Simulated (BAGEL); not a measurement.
**GeHBr (SMILES [GeH][Br]) at HF/STO-3G (density fitting with qzvpp-jkfit)**

Aim: the vertical ionisation energy of GeHBr at HF/STO-3G (density fitting with qzvpp-jkfit), from 2 runs. 

The results are computed with BAGEL 1.2.2.

### Step 1. The system as given

GeHBr has 3 atoms, charge 0, and is taken as a singlet. As SMILES, `[GeH][Br]`. The coordinates come from a PBE0-D4/def2-TZVP relaxation.

Bond lengths: Ge1–Br2 2.339 Å, Ge1–H3 1.598 Å. Angles: Br2–Ge1–H3 93.3°.

### Step 2. A single-point energy at HF/STO-3G (density fitting with qzvpp-jkfit)

The input, job.json:

```json
{ "bagel" : [

{
  "title" : "molecule",
  "basis" : "sto-3g",
  "df_basis" : "qzvpp-jkfit",
  "angstrom" : true,
  "geometry" : [
    { "atom" : "Ge", "xyz" : [       0.359400,      -0.859900,       0.094000 ] },
    { "atom" : "Br", "xyz" : [       0.673600,       1.417200,       0.525900 ] },
    { "atom" : "H", "xyz" : [      -1.044000,      -0.622200,      -0.633200 ] }
  ]
},

{ "title" : "hf" },

{ "title" : "print", "file" : "orbitals.molden", "orbitals" : true }

]}
```

The run is started by

```bash
BAGEL_NUM_THREADS=1 BAGEL job.json > job.out
```

The program printed:

```text
* using 1 threads per process

  ===============================================================
  ===============================================================

  *** Geometry ***

  { "atom" : "Ge", "xyz" : [      0.679168,     -1.624975,      0.177634 ] },
  { "atom" : "Br", "xyz" : [      1.272920,      2.678120,      0.993807 ] },
  { "atom" : "H", "xyz" : [     -1.972874,     -1.175788,     -1.196575 ] },

  Number of auxiliary basis functions:      550

  Since a DF basis is specified, we compute 2- and 3-index integrals:
    o Being stored without compression. Storage requirement is 0.006 GB

  Number of basis functions:       37
  Number of electrons      :       68

    * METHOD: MOLECULE                             0.57

  *** RHF ***

  === Nuclear Repulsion ===
   270.3653676676

      * DIIS with orbital gradients will be used.

  === RHF iteration (sto-3g) ===
      0      -4596.96068431          0.00550813           0.09
      1      -4596.99016907          0.00089106           0.09
      2      -4596.99086718          0.00031796           0.09
      3      -4596.99100401          0.00005973           0.09
      4      -4596.99100882          0.00001472           0.09
      5      -4596.99100913          0.00000327           0.09
      6      -4596.99100914          0.00000110           0.09
      7      -4596.99100915          0.00000034           0.09
      8      -4596.99100915          0.00000010           0.10
      9      -4596.99100915          0.00000002           0.10
     10      -4596.99100915          0.00000001           0.08
    * SCF iteration converged.

    * Permanent dipole moment:
           (    0.256848,     0.779503,     0.228127) a.u.

    * METHOD: HF                                   1.38

    * METHOD: PRINT                                0.01

  ===============================================================
```

Run time: 2.4 s. Hardware: 1 thread of Intel Xeon at 2.50GHz (Skylake/Cascade Lake), shared host.

### Step 3. The doublet cation at the same level

The input, calc.json:

```json
{ "bagel" : [

{
  "title" : "molecule",
  "basis" : "sto-3g",
  "df_basis" : "qzvpp-jkfit",
  "angstrom" : true,
  "geometry" : [
    { "atom" : "Ge", "xyz" : [       0.359400,      -0.859900,       0.094000 ] },
    { "atom" : "Br", "xyz" : [       0.673600,       1.417200,       0.525900 ] },
    { "atom" : "H", "xyz" : [      -1.044000,      -0.622200,      -0.633200 ] }
  ]
},

{
  "title" : "uhf",
  "charge" : 1,
  "nopen" : 1
},

{
  "title" : "print",
  "file" : "orbitals.molden",
  "orbitals" : true
}

]}
```

The run is started by

```bash
BAGEL_NUM_THREADS=1 BAGEL calc.json > calc.out
```

The program printed:

```text
* using 1 threads per process

  ===============================================================
  ===============================================================

  *** Geometry ***

  { "atom" : "Ge", "xyz" : [      0.679168,     -1.624975,      0.177634 ] },
  { "atom" : "Br", "xyz" : [      1.272920,      2.678120,      0.993807 ] },
  { "atom" : "H", "xyz" : [     -1.972874,     -1.175788,     -1.196575 ] },

  Number of auxiliary basis functions:      550

  Since a DF basis is specified, we compute 2- and 3-index integrals:
    o Being stored without compression. Storage requirement is 0.006 GB

  Number of basis functions:       37
  Number of electrons      :       68

    * METHOD: MOLECULE                             0.57

  *** Open-shell HF ***

  === Nuclear Repulsion ===
   270.3653676676

      * DIIS with orbital gradients will be used.

  === UHF iteration (sto-3g) ===
      0      -4596.67547891          0.01692181           0.17
      1      -4596.74218220          0.00826339           0.16
      2      -4596.75478243          0.00313862           0.16
      3      -4596.75718218          0.00097853           0.16
      4      -4596.75827068          0.00037385           0.16
      5      -4596.75852596          0.00016315           0.15
      6      -4596.75860388          0.00008044           0.15
      7      -4596.75862590          0.00003419           0.15
      8      -4596.75862866          0.00002083           0.16
      9      -4596.75862968          0.00001320           0.16
     10      -4596.75863028          0.00000528           0.17
     11      -4596.75863036          0.00000185           0.15
     12      -4596.75863037          0.00000074           0.16
     13      -4596.75863037          0.00000042           0.16
     14      -4596.75863037          0.00000022           0.17
     15      -4596.75863037          0.00000010           0.14
     16      -4596.75863037          0.00000004           0.16
     17      -4596.75863037          0.00000001           0.15
     18      -4596.75863037          0.00000000           0.20
    * SCF iteration converged.

    * S^2 (UHF) is 0.7709

    * Permanent dipole moment:
           (    0.301644,     2.032193,     0.396868) a.u.

    * METHOD: UHF                                  3.43

    * METHOD: PRINT                                0.00

  ===============================================================
```

Wall time 4.8 s (1 thread of Intel Xeon at 2.50GHz (Skylake/Cascade Lake), shared host).

### Step 4. What came out

Level: HF/STO-3G (density fitting with qzvpp-jkfit).

| quantity | value |
| --- | --- |
| singlet GeHBr: total energy | -4596.99101 Eh |
| singlet GeHBr: dipole moment | 2.17 D |
| singlet GeHBr: HOMO energy | -6.62 eV |
| singlet GeHBr: LUMO energy | 3.90 eV |
| singlet GeHBr: HOMO–LUMO gap | 10.52 eV |
| doublet cation: total energy | -4596.75863 Eh |
| doublet cation: ⟨S²⟩ | 0.771 |
| vertical ionisation energy (to the doublet cation) | 6.323 eV |

Removing an electron at fixed nuclei costs 6.32 eV (146 kcal/mol). The negative HOMO energy of the first species, 6.62 eV, lies 0.30 eV above that difference. In a minimal basis such a difference can be off by several eV, whatever the method.
